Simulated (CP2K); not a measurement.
# AM1 run of CH3BClFO (methoxychlorofluoroborane)

Aim: the vertical singlet–triplet gap of CH3BClFO (methoxychlorofluoroborane) at AM1, from 2 runs. 

The results are computed with CP2K 2026.2.

11 further runs of the same task are left out: 7 that didn't finish, 4 set aside as unsound or not needed.

## (1) The system as given

The species is CH3BClFO (8 atoms), meant as a singlet with charge 0. As SMILES, `COB(F)Cl`. The shape is that of a PBE0-D4/def2-TZVP optimisation. This is one conformer, not always the lowest.

Bond lengths: C1–O2 1.414 Å, O2–B3 1.333 Å, B3–F4 1.320 Å, B3–Cl5 1.765 Å, C1–H6 1.091 Å, C1–H7 1.090 Å, C1–H8 1.091 Å. Angles: C1–O2–B3 126.0°, O2–B3–F4 118.3°, O2–B3–Cl5 124.1°, F4–B3–Cl5 117.7°, O2–C1–H6 108.6°, O2–C1–H7 108.2°, O2–C1–H8 111.7°, H6–C1–H7 109.1°, H6–C1–H8 109.5°, H7–C1–H8 109.7°.

## (2) The energy at AM1

Input file molecule.inp:

```
&FORCE_EVAL
  METHOD Quickstep
  &DFT
    ! Quickstep
    &QS
      METHOD AM1
      EPS_DEFAULT 1.0E-10
      &SE
        &COULOMB
          CUTOFF [angstrom] 50
          RC_RANGE [angstrom] 0
        &END COULOMB
        &EXCHANGE
          CUTOFF [angstrom] 50
          RC_RANGE [angstrom] 0
        &END EXCHANGE
      &END SE
    &END QS
    &POISSON
      PERIODIC NONE
      POISSON_SOLVER ANALYTIC
    &END POISSON
    &SCF
      SCF_GUESS ATOMIC
      EPS_SCF 1.0E-07
      MAX_SCF 30
      &OT
        MINIMIZER DIIS
        PRECONDITIONER FULL_ALL
      &END OT
      &OUTER_SCF
        EPS_SCF 1.0E-07
        MAX_SCF 8
      &END OUTER_SCF
    &END SCF
    ! extra output
    &PRINT
      &MOMENTS
        PERIODIC F
        REFERENCE COM
        MAX_MOMENT 1
      &END MOMENTS
      &MO_CUBES
        NLUMO 5
        NHOMO -1
        WRITE_CUBE F
      &END MO_CUBES
      &HIRSHFELD OFF
      &END HIRSHFELD
    &END PRINT
  &END DFT
  &SUBSYS
    ! vacuum box
    &CELL
      ABC 13.2 13.1 13.7
      PERIODIC NONE
    &END CELL
    &COORD
      C      0.662000    -0.415400     0.804600
      O     -0.122300    -0.654500    -0.347500
      B     -0.782400     0.264900    -1.051400
      F     -1.466600    -0.129900    -2.108800
      Cl    -0.801800     1.985600    -0.658500
      H      1.700600    -0.658800     0.576000
      H      0.308900    -1.072800     1.599700
      H      0.593700     0.623700     1.130000
    &END COORD
    &TOPOLOGY
      &CENTER_COORDINATES
      &END CENTER_COORDINATES
    &END TOPOLOGY
  &END SUBSYS
&END FORCE_EVAL

&GLOBAL
  PROJECT molecule
  RUN_TYPE ENERGY
  PRINT_LEVEL MEDIUM
&END GLOBAL
```

On the command line:

```sh
OMP_NUM_THREADS=1 cp2k.psmp -i molecule.inp > molecule.out 2>&1
```

The program printed:

```text
CP2K| version string:                                       CP2K version 2026.2
[...]
 GLOBAL| Method name                                                        CP2K
[...]
 GLOBAL| Run type                                                         ENERGY
[...]
                             - Atoms:                                          8
[...]
                             - Spherical basis functions:                     23
[...]
 Number of electrons:                                                         30
[...]
     1 OT DIIS     0.15E+00    0.0     0.36869532       -46.5189904221 -4.65E+01
[...]
     7 OT DIIS     0.15E+00    0.0     0.00000005       -52.2637887324 -2.19E-12
  *** SCF run converged in     7 steps ***
  Core-core repulsion energy [eV]:                           2145.12032507166487
  Core Hamiltonian energy [eV]:                             -2331.62066684423053
  Two-electron integral energy [eV]:                        -2471.33935044340751
  Electronic energy [eV]:                                   -3567.29034206593451
  Total energy [eV]:                                        -1422.17001699426964
  Atomic reference energy [eV]:                              1414.04293843185792
  Heat of formation [kcal/mol]:                              -187.41489877094182
[...]
 SE_DIPOLE| Moment [Debye]         -1.38443998       0.45622661      -1.84419977
 SE_DIPOLE| Derivative [a.u.]       0.00000000       0.00000000       0.00000000
 *** WARNING in qs_scf_post_se.F:140 :: Printing of MO cube files not ***
 *** implemented for Semi-Empirical method.                           ***
 ENERGY| Total FORCE_EVAL ( QS ) energy [hartree]            -52.263788732362201
[...]
```

Run time: 1.4 s. Hardware: 1 thread of Intel Xeon at 2.70GHz, shared host; peak memory 0.19 GiB.

## (3) The triplet, same level

Input file qs.inp:

```
&GLOBAL
    PROJECT_NAME qs
    RUN_TYPE ENERGY
    PRINT_LEVEL MEDIUM
&END GLOBAL

&FORCE_EVAL
    METHOD QS
    &DFT
        CHARGE 0
        MULTIPLICITY 3
        LSD T
        &QS
            METHOD AM1
            EPS_DEFAULT 1.0E-10
            &SE
                &COULOMB
                    CUTOFF [angstrom] 50
                    RC_RANGE [angstrom] 0
                &END COULOMB
                &EXCHANGE
                    CUTOFF [angstrom] 50
                    RC_RANGE [angstrom] 0
                &END EXCHANGE
            &END SE
        &END QS
        &POISSON
            PERIODIC NONE
            POISSON_SOLVER ANALYTIC
        &END POISSON
        &SCF
            SCF_GUESS ATOMIC
            EPS_SCF 1.0E-07
            MAX_SCF 30
            &OT ON
                MINIMIZER DIIS
                PRECONDITIONER FULL_ALL
            &END OT
            &OUTER_SCF
                EPS_SCF 1.0E-07
                MAX_SCF 8
            &END OUTER_SCF
        &END SCF
        &PRINT
            &MOMENTS
                PERIODIC F
                REFERENCE COM
                MAX_MOMENT 1
            &END MOMENTS
            &MO_CUBES
                NLUMO 5
                NHOMO -1
                WRITE_CUBE F
            &END MO_CUBES
            &HIRSHFELD OFF
            &END HIRSHFELD
        &END PRINT
    &END DFT
    &SUBSYS
        &CELL
            ABC [angstrom] 13.2 13.1 13.7
            PERIODIC NONE
        &END CELL
        &COORD
            C      0.662000    -0.415400     0.804600
            O     -0.122300    -0.654500    -0.347500
            B     -0.782400     0.264900    -1.051400
            F     -1.466600    -0.129900    -2.108800
            Cl    -0.801800     1.985600    -0.658500
            H      1.700600    -0.658800     0.576000
            H      0.308900    -1.072800     1.599700
            H      0.593700     0.623700     1.130000
        &END COORD
        &TOPOLOGY
            &CENTER_COORDINATES
            &END CENTER_COORDINATES
        &END TOPOLOGY
    &END SUBSYS
&END FORCE_EVAL
```

On the command line:

```sh
OMP_NUM_THREADS=1 cp2k.psmp -i qs.inp -o qs.out
```

The program printed:

```text
CP2K| version string:                                       CP2K version 2026.2
[...]
 GLOBAL| Method name                                                        CP2K
[...]
 GLOBAL| Run type                                                         ENERGY
[...]
                             - Atoms:                                          8
[...]
                             - Spherical basis functions:                     23
[...]
 Number of electrons:                                                         16
[...]
     1 OT DIIS     0.15E+00    0.0     0.17840657       -46.6794382690 -4.67E+01
[...]
     7 OT DIIS     0.15E+00    0.0     0.00000005       -52.0952938441 -9.31E-12
  *** SCF run converged in     7 steps ***
  Core-core repulsion energy [eV]:                           2145.12032507166487
  Core Hamiltonian energy [eV]:                             -2318.11498882920841
  Two-electron integral energy [eV]:                        -2489.18074831036756
  Electronic energy [eV]:                                   -3562.70536298439174
  Total energy [eV]:                                        -1417.58503791272756
  Atomic reference energy [eV]:                              1414.04293843185792
  Heat of formation [kcal/mol]:                               -81.68276097564754
[...]
 SE_DIPOLE| Moment [Debye]         -2.04932768       2.00558662      -2.24474597
 SE_DIPOLE| Derivative [a.u.]       0.00000000       0.00000000       0.00000000
 *** WARNING in qs_scf_post_se.F:140 :: Printing of MO cube files not ***
 *** implemented for Semi-Empirical method.                           ***
 ENERGY| Total FORCE_EVAL ( QS ) energy [hartree]            -52.095293844130438
[...]
```

Run time: 2.2 s. Hardware: 1 thread of Intel Xeon at 2.70GHz, shared host; peak memory 0.19 GiB.

## (4) Results

At AM1:

| quantity | value |
| --- | --- |
| singlet: total energy | -52.26379 Eh |
| singlet: dipole moment | 2.35 D |
| singlet: heat of formation | -187.4 kcal/mol |
| triplet: total energy | -52.09529 Eh |
| triplet: dipole moment | 3.64 D |
| triplet: heat of formation | -81.7 kcal/mol |
| vertical energy of the triplet above the singlet | 4.585 eV |

What this shows: At this shape the triplet lies 4.58 eV (106 kcal/mol) above the singlet.
